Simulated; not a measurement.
# PaSi2 (AlB2 type): the equilibrium volume, part 2 of 2

Aim: the volume at which the pressure of PaSi2 (AlB2 type) vanishes. The start comes from a prototype table, not from a measured structure.

DFT PBE, scalar-relativistic, plane waves, PAW. Earlier steps stand in the parts before.

## (5) Next volume: 18.647 Å³/atom, shape and atoms relaxed (PBE, 6×6×4 mesh)

Input file input.yaml:

```yaml
crystal:
  lattice:
    - [4.0604117638, 0.0, 0.0]
    - [-2.0302058819, 3.5164197373, 0.0]
    - [0.0, 0.0, 3.9179873527]
  atoms:
    - { symbol: Pa, position: [0.0, 0.0, 0.0], spin: 0.05 }
    - { symbol: Si, position: [0.3333333333, 0.6666666667, 0.5] }
    - { symbol: Si, position: [0.6666666667, 0.3333333333, 0.5] }
basis:
  ecutwfc: 420
  ecutrho_ratio: 4
kpoints:
  mp_grid: { grid: [6, 6, 4] }
hamiltonian:
  xc: pbe
scf:
  occupations: { method: gaussian, width: 0.05 }
output:
  forces: true
  stress: true
  eigenvalues: true
  populations: true
magnetization:
  spin_polarized: true
relax:
  f_tol: 0.04
  max_steps: 40
  cell: { stress_tol: 0.4, fix: [volume] }
```

Standard output, shortened:

```text
Warning: where an SCF of this run starts from atoms to list the orders of its open shells, Pa (site 0, from 0) starts with 1.24 μB on its 5f shell, in the place of the 0.05 μB that the deck gives it: an open f shell starts with all that it can hold by Hund's first rule. To start from [...]
Warning: RAYON_NUM_THREADS=2 ignored (pool sized by the plan → 2); use --threads N
Pa: projections on atomic orbitals take those of the free atom [Xe 4f14 5d10] 5f2 6s2 6p6 6d1 7s2, of charge +0.00 (hamiltonian.pseudopotentials.projection_atoms); the dataset's partial waves leave at most 6.5e-5 of an orbital's norm unspanned inside its sphere
band count auto-derived: 20 (N_el = 21.0; filled up to band 11; 15 by the electrons, moments and atoms)
[...]
Pseudopotentials: kind: paw
Pseudopotential: Pa, paw, valence charge 13, recommended cutoff 420 eV (normal), Pa.paw
Pseudopotential: Si, paw, valence charge 4, recommended cutoff 420 eV (normal), Si.paw
Functional definition: PBE
[...]
Crystal: 3 atoms, lattice volume = 55.941 Å³
Basis set: ecut = 420 eV, 1117 PW (Γ), exchange–correlation on 60×60×54 points (8 copies of the dense FFT grid, shifted against one another)
[...]
WARN: the starting moments were not kept: the SCF closed with an absolute magnetisation of 1.0e-5 μB, where they sum to 0.05 μB in size (1 site). That is at most 0.1 of that sum. Measured as dr2_m measures the in/out step, that magnetisation stands 7.4e-12 eV from none, at or under the [...]
       -0.000000      -0.477296       0.000000
        0.000000       0.000000      -0.385932
  P = ⅓ Tr σ = -0.4468 GPa (-4.468 kbar)
--- Band table (eV; the first three rows and the last of 42) ---
  k-point 0 ↑: bands = ["-27.5550", "-3.9644", "-3.9644", "-3.9478", "2.3420", "10.6120", "10.6120", "12.1860", "12.2199", "12.4866", "14.0762", "14.0762", "14.9283", "14.9283", "15.6852", "16.5800", "16.6763", "17.3181", "17.3181", "18.1751"]
[...]
--- Relaxed structure (2 steps of the walk, 2 accepted, 1 SCFs on fresh bases) ---
  F+E_penalty+E_count = -14921.08000482 eV   max|allowed force component| = 1.480e-16 eV/Å   (the final SCF, on the basis selected at the relaxed cell)
  cell:  # Å, volume = 55.9415 Å³
    - [4.066572372142944, 0.0, 1.1382154658316225e-19]
    - [-2.033286186071472, 3.5217549806037356, -5.691077329158159e-20]
    - [1.0982910254370603e-19, -5.26131505747941e-34, 3.906125322404475]
  atoms:
    - { symbol: Pa, position: [2.9393805682185683e-35, 6.085514017961496e-36, -1.448908652612274e-70] }
    - { symbol: Si, position: [0.3333333333333333, 0.6666666666666666, 0.5] }
    - { symbol: Si, position: [0.6666666666666666, 0.3333333333333333, 0.5] }
--- Löwdin populations: 3 sites ---
  site symbol       q [e]    m [muB]
     0     Pa     13.3427     0.0000
     1     Si      3.7527    -0.0000
     2     Si      3.7527    -0.0000
  spilling = 0.007229 (of n_electrons = 21.000000)
```

Run time: 23 s. Hardware: 2 threads of an x86-64 CPU, shared host; peak memory 0.4 GiB.

Relaxation path:

```tsv
step	energy from step 1 (meV/atom)	largest force component (eV/Å)	pressure (GPa)	volume (Å³/atom)
1	0.0	0.000	-0.47	18.647
2	-0.1	0.000	-0.45	18.647
3	-0.1	0.000	-0.45	18.647
```

Step 1 is the start. Step 3 repeats the geometry before it on a plane-wave basis chosen anew for the final cell, which leaves the energy as it was. The run keeps the 24 symmetry operations that it found, so it can't reach a distortion that breaks them.

Result: volume 18.647 Å³/atom, pressure -0.45 GPa, a metal on this mesh, no moment left.

## (6) The same volume on a finer mesh, shape and atoms relaxed

Input file input.yaml:

```yaml
crystal:
  lattice:
    - [4.0665723721, 0.0, 0.0]
    - [-2.0332861861, 3.5217549806, 0.0]
    - [0.0, 0.0, 3.9061253224]
  atoms:
    - { symbol: Pa, position: [0.0, 0.0, 0.0], spin: 0.05 }
    - { symbol: Si, position: [0.3333333333, 0.6666666667, 0.5] }
    - { symbol: Si, position: [0.6666666667, 0.3333333333, 0.5] }
basis:
  ecutwfc: 420
  ecutrho_ratio: 4
kpoints:
  mp_grid: { grid: [10, 10, 10] }
hamiltonian:
  xc: pbe
scf:
  occupations: { method: gaussian, width: 0.05 }
  lower_state_search: "off"
output:
  forces: true
  stress: true
  eigenvalues: true
  populations: true
magnetization:
  spin_polarized: true
relax:
  f_tol: 0.01
  max_steps: 40
  cell: { stress_tol: 0.1, fix: [volume] }
checkpoint:
  read: start.run
  write: ck
  compress: false
  write_wavefunctions: false
  write_every: 100000
```

It reads its starting density from start.run, saved by an earlier run on this cell.

Standard output, shortened:

```text
Warning: RAYON_NUM_THREADS=2 ignored (pool sized by the plan → 2); use --threads N
Pa: projections on atomic orbitals take those of the free atom [Xe 4f14 5d10] 5f2 6s2 6p6 6d1 7s2, of charge +0.00 (hamiltonian.pseudopotentials.projection_atoms); the dataset's partial waves leave at most 6.5e-5 of an orbital's norm unspanned inside its sphere
band count auto-derived: 20 (N_el = 21.0; filled up to band 11; 15 by the electrons, moments and atoms)
[...]
Pseudopotentials: kind: paw
Pseudopotential: Pa, paw, valence charge 13, recommended cutoff 420 eV (normal), Pa.paw
Pseudopotential: Si, paw, valence charge 4, recommended cutoff 420 eV (normal), Si.paw
Functional definition: PBE
[...]
Crystal: 3 atoms, lattice volume = 55.941 Å³
Basis set: ecut = 420 eV, 1117 PW (Γ), exchange–correlation on 60×60×54 points (8 copies of the dense FFT grid, shifted against one another)
Bands: 20, of which v1, the nominal top of the filled ones, is band 11 counted from 1 (10 counted from 0)
Symmetry: 24 space group operations
[...]
WARN: the starting moments were not kept: the SCF closed with an absolute magnetisation of 5.4e-8 μB, where they sum to 0.05 μB in size (1 site). That is at most 0.1 of that sum. Measured as dr2_m measures the in/out step, that magnetisation stands 7.4e-16 eV from none, at or under the [...]
  k-point 0 ↑: bands = ["-27.5436", "-3.9560", "-3.9459", "-3.9459", "2.3194", "10.6488", "10.6488", "12.2012", "12.2538", "12.4331", "14.0942", "14.0942", "14.9333", "14.9333", "15.6989", "16.6007", "16.6529", "17.3058", "17.3058", "18.1865"]
[...]
--- Relaxed structure (2 steps of the walk, 2 accepted, 1 SCFs on fresh bases) ---
  F+E_penalty+E_count = -14921.04731283 eV   max|allowed force component| = 1.411e-16 eV/Å   (the final SCF, on the basis selected at the relaxed cell)
  cell:  # Å, volume = 55.9415 Å³
    - [4.053413271580575, 2.877363818985853e-11, -1.7351685761607335e-30]
    - [-2.0267066358152066, 3.510358865211383, -2.1155581031864976e-19]
    - [-1.0490771983258015e-33, -2.346453720789672e-19, 3.9315283727557175]
  atoms:
    - { symbol: Pa, position: [1.315556422340427e-36, -1.0783326400005325e-47, 5.520755514704461e-83] }
    - { symbol: Si, position: [0.3333333333333333, 0.6666666666666666, 0.49999999999999994] }
    - { symbol: Si, position: [0.6666666666666665, 0.33333333333333326, 0.49999999999999994] }
--- Löwdin populations: 3 sites ---
  site symbol       q [e]    m [muB]
     0     Pa     13.3334    -0.0000
     1     Si      3.7573     0.0000
     2     Si      3.7573     0.0000
  spilling = 0.007234 (of n_electrons = 21.000000)
```

Run time: 47 s. Hardware: 2 threads of an x86-64 CPU, shared host; peak memory 0.49 GiB.

How the relaxation went:

```tsv
step	energy from step 1 (meV/atom)	largest force component (eV/Å)	pressure (GPa)	volume (Å³/atom)
1	0.0	0.000	-0.34	18.647
2	-0.5	0.000	-0.32	18.647
3	-0.5	0.000	-0.32	18.647
```

Step 1 is the start. Step 3 repeats the geometry before it on a plane-wave basis chosen anew for the final cell, which leaves the energy as it was. The run keeps the 24 symmetry operations that it found, so it can't reach a distortion that breaks them.

Result: volume 18.647 Å³/atom, pressure -0.32 GPa, metallic, no moment left.

## (7) Volume 18.573 Å³/atom, shape and atoms relaxed

input.yaml: that of step 6 with these lines changed.

```diff
@@ -2,5 +2,5 @@
   lattice:
-    - [4.0665723721, 0.0, 0.0]
-    - [-2.0332861861, 3.5217549806, 0.0]
-    - [0.0, 0.0, 3.9061253224]
+    - [4.0480014984, 0.0, 0.0]
+    - [-2.0240007492, 3.5056721322, 0.0]
+    - [0.0, 0.0, 3.92627933]
   atoms:
@@ -18,3 +18,2 @@
   occupations: { method: gaussian, width: 0.05 }
-  lower_state_search: "off"
 output:
@@ -30,7 +29 @@
   cell: { stress_tol: 0.1, fix: [volume] }
-checkpoint:
-  read: start.run
-  write: ck
-  compress: false
-  write_wavefunctions: false
-  write_every: 100000
```

Standard output, shortened:

```text
Warning: where an SCF of this run starts from atoms to list the orders of its open shells, Pa (site 0, from 0) starts with 1.24 μB on its 5f shell, in the place of the 0.05 μB that the deck gives it: an open f shell starts with all that it can hold by Hund's first rule. To start from [...]
Warning: RAYON_NUM_THREADS=2 ignored (pool sized by the plan → 2); use --threads N
Pa: projections on atomic orbitals take those of the free atom [Xe 4f14 5d10] 5f2 6s2 6p6 6d1 7s2, of charge +0.00 (hamiltonian.pseudopotentials.projection_atoms); the dataset's partial waves leave at most 6.5e-5 of an orbital's norm unspanned inside its sphere
band count auto-derived: 20 (N_el = 21.0; filled up to band 11; 15 by the electrons, moments and atoms)
[...]
Pseudopotentials: kind: paw
Pseudopotential: Pa, paw, valence charge 13, recommended cutoff 420 eV (normal), Pa.paw
Pseudopotential: Si, paw, valence charge 4, recommended cutoff 420 eV (normal), Si.paw
Functional definition: PBE
[...]
Crystal: 3 atoms, lattice volume = 55.718 Å³
Basis set: ecut = 420 eV, 1117 PW (Γ), exchange–correlation on 60×60×54 points (8 copies of the dense FFT grid, shifted against one another)
[...]
WARN: the starting moments were not kept: the SCF closed with an absolute magnetisation of 4.3e-6 μB, where they sum to 0.05 μB in size (1 site). That is at most 0.1 of that sum. Measured as dr2_m measures the in/out step, that magnetisation stands 2.6e-12 eV from none, at or under the [...]
  atom   3  Si     0.00000000    -0.00000000     0.00000000
[...]
--- Stress (GPa, compression-positive) ---
        0.201863       0.000000       0.000000
       -0.000000       0.201863       0.000000
        0.000000       0.000000       0.207343
  P = ⅓ Tr σ = 0.2037 GPa (2.037 kbar)
--- Band table (eV; the first three rows and the last of 168) ---
  k-point 0 ↑: bands = ["-27.4698", "-3.8854", "-3.8727", "-3.8727", "2.3623", "10.7009", "10.7009", "12.2510", "12.3225", "12.4974", "14.1577", "14.1577", "15.0012", "15.0012", "15.7756", "16.6923", "16.7360", "17.3794", "17.3794", "18.2726"]
[...]
--- Relaxed structure (1 steps of the walk, 1 accepted, 1 SCFs on fresh bases) ---
  F+E_penalty+E_count = -14921.04739410 eV   max|allowed force component| = 1.480e-16 eV/Å   (the final SCF, on the basis selected at the relaxed cell)
  cell:  # Å, volume = 55.7177 Å³
    - [4.048001498416239, 0.0, 0.0]
    - [-2.0240007492081196, 3.505672132185936, 0.0]
    - [0.0, 0.0, 3.92627933]
  atoms:
    - { symbol: Pa, position: [0.0, 0.0, 0.0] }
    - { symbol: Si, position: [0.3333333333333333, 0.6666666666666666, 0.5] }
    - { symbol: Si, position: [0.6666666666666666, 0.3333333333333333, 0.5] }
--- Löwdin populations: 3 sites ---
  site symbol       q [e]    m [muB]
     0     Pa     13.3397    -0.0000
     1     Si      3.7539     0.0000
     2     Si      3.7539     0.0000
  spilling = 0.007256 (of n_electrons = 21.000000)
```

Run time: 51 s. Hardware: 2 threads of an x86-64 CPU, shared host; peak memory 0.5 GiB.

Step by step:

```tsv
step	energy from step 1 (meV/atom)	largest force component (eV/Å)	pressure (GPa)	volume (Å³/atom)
1	0.0	0.000	0.20	18.573
2	0.0	0.000	0.20	18.573
```

Step 1 is the start. Step 2 repeats the geometry before it on a plane-wave basis chosen anew for the final cell, which leaves the energy as it was. The run keeps the 24 symmetry operations that it found, so it can't reach a distortion that breaks them.

Read off: volume 18.573 Å³/atom, pressure 0.20 GPa, a metal on this mesh, no moment left.

## (8) Volume 18.601 Å³/atom, shape and atoms relaxed

input.yaml: that of step 7 with these lines changed.

```diff
@@ -2,5 +2,5 @@
   lattice:
-    - [4.0480014984, 0.0, 0.0]
-    - [-2.0240007492, 3.5056721322, 0.0]
-    - [0.0, 0.0, 3.92627933]
+    - [4.0500848418, 0.0, 0.0]
+    - [-2.0250424209, 3.5074763605, 0.0]
+    - [0.0, 0.0, 3.9283000279]
   atoms:
```

Standard output, shortened:

```text
Warning: where an SCF of this run starts from atoms to list the orders of its open shells, Pa (site 0, from 0) starts with 1.24 μB on its 5f shell, in the place of the 0.05 μB that the deck gives it: an open f shell starts with all that it can hold by Hund's first rule. To start from [...]
Warning: RAYON_NUM_THREADS=2 ignored (pool sized by the plan → 2); use --threads N
Pa: projections on atomic orbitals take those of the free atom [Xe 4f14 5d10] 5f2 6s2 6p6 6d1 7s2, of charge +0.00 (hamiltonian.pseudopotentials.projection_atoms); the dataset's partial waves leave at most 6.5e-5 of an orbital's norm unspanned inside its sphere
band count auto-derived: 20 (N_el = 21.0; filled up to band 11; 15 by the electrons, moments and atoms)
[...]
Pseudopotentials: kind: paw
Pseudopotential: Pa, paw, valence charge 13, recommended cutoff 420 eV (normal), Pa.paw
Pseudopotential: Si, paw, valence charge 4, recommended cutoff 420 eV (normal), Si.paw
Functional definition: PBE
[...]
Crystal: 3 atoms, lattice volume = 55.804 Å³
Basis set: ecut = 420 eV, 1117 PW (Γ), exchange–correlation on 60×60×54 points (8 copies of the dense FFT grid, shifted against one another)
[...]
WARN: the starting moments were not kept: the SCF closed with an absolute magnetisation of 4.4e-6 μB, where they sum to 0.05 μB in size (1 site). That is at most 0.1 of that sum. Measured as dr2_m measures the in/out step, that magnetisation stands 2.8e-12 eV from none, at or under the [...]
  atom   3  Si     0.00000000     0.00000000     0.00000000
[...]
--- Stress (GPa, compression-positive) ---
       -0.004402       0.000000       0.000000
        0.000000      -0.004402       0.000000
        0.000000       0.000000       0.007088
  P = ⅓ Tr σ = -0.0006 GPa (-0.006 kbar)
--- Band table (eV; the first three rows and the last of 168) ---
  k-point 0 ↑: bands = ["-27.4982", "-3.9126", "-3.9009", "-3.9009", "2.3458", "10.6808", "10.6808", "12.2318", "12.2960", "12.4726", "14.1332", "14.1332", "14.9750", "14.9750", "15.7461", "16.6570", "16.7040", "17.3510", "17.3510", "18.2394"]
[...]
--- Relaxed structure (1 steps of the walk, 1 accepted, 1 SCFs on fresh bases) ---
  F+E_penalty+E_count = -14921.04744708 eV   max|allowed force component| = 3.454e-16 eV/Å   (the final SCF, on the basis selected at the relaxed cell)
  cell:  # Å, volume = 55.8038 Å³
    - [4.050084841810924, 0.0, 0.0]
    - [-2.025042420905462, 3.5074763604905397, 0.0]
    - [0.0, 0.0, 3.9283000279]
  atoms:
    - { symbol: Pa, position: [0.0, 0.0, 0.0] }
    - { symbol: Si, position: [0.3333333333333333, 0.6666666666666666, 0.5] }
    - { symbol: Si, position: [0.6666666666666665, 0.3333333333333333, 0.5] }
--- Löwdin populations: 3 sites ---
  site symbol       q [e]    m [muB]
     0     Pa     13.3373    -0.0000
     1     Si      3.7552     0.0000
     2     Si      3.7552     0.0000
  spilling = 0.007248 (of n_electrons = 21.000000)
```

Run time: 52 s. Hardware: 2 threads of an x86-64 CPU, shared host; peak memory 0.51 GiB.

How the relaxation went:

```tsv
step	energy from step 1 (meV/atom)	largest force component (eV/Å)	pressure (GPa)	volume (Å³/atom)
1	0.0	0.000	0.00	18.601
2	0.0	0.000	0.00	18.601
```

Step 1 is the start. Step 2 repeats the geometry before it on a plane-wave basis chosen anew for the final cell, which leaves the energy as it was.

This gives: volume 18.601 Å³/atom, pressure 0.00 GPa, no gap, no moment left.

## (9) Pressure against volume so far

```tsv
step	level	mesh	relaxed	volume (Å³/atom)	pressure (GPa)
2	PBE	6×6×4	nothing	20.662	-9.98
3	PBE	6×6×4	shape, atoms	20.662	-11.07
4	PBE	6×6×4	shape, atoms	19.629	-6.38
5	PBE	6×6×4	shape, atoms	18.647	-0.45
6	PBE	10×10×10	shape, atoms	18.647	-0.32
7	PBE	10×10×10	shape, atoms	18.573	0.20
8	PBE	10×10×10	shape, atoms	18.601	0.00
```

How the cell compares, before and after:

| cell as typed | before | after | change |
| --- | --- | --- | --- |
| a (Å) | 4.043 | 4.050 | +0.2 % |
| b (Å) | 4.043 | 4.050 | +0.2 % |
| c (Å) | 4.378 | 3.928 | -10.3 % |
| volume (Å³/atom) | 20.662 | 18.601 | -10.0 % |
| shortest distance (Å) | 2.334 | 2.338 | +0.2 % |
| space group | P6/mmm | P6/mmm | same |

## (10) What came out

The summary covers parts 1 to 2. Changes of volume or cell count from the first structure of part 1.

| quantity | value |
| --- | --- |
| volume | 18.601 Å³/atom |
| pressure | 0.00 GPa |
| conventional cell | a = 4.050 Å, b = 4.050 Å, c = 3.928 Å, α = 90.00°, β = 90.00°, γ = 120.00° |
| gap on the mesh | none (metal) |

What this shows: Over the 7 runs shown the cell moved from 20.66 to 18.60 Å³/atom, a change of -10.0 %, where the pressure is zero within 0.01 GPa. Relaxing shape and atoms at fixed volume gained 76 meV/atom in step 3. Spin–orbit coupling is left out, though the cell holds Pa; in elements this heavy it can shift levels and gaps by tenths of an eV. A run loses the moments it was seeded with; other starts can end magnetic.
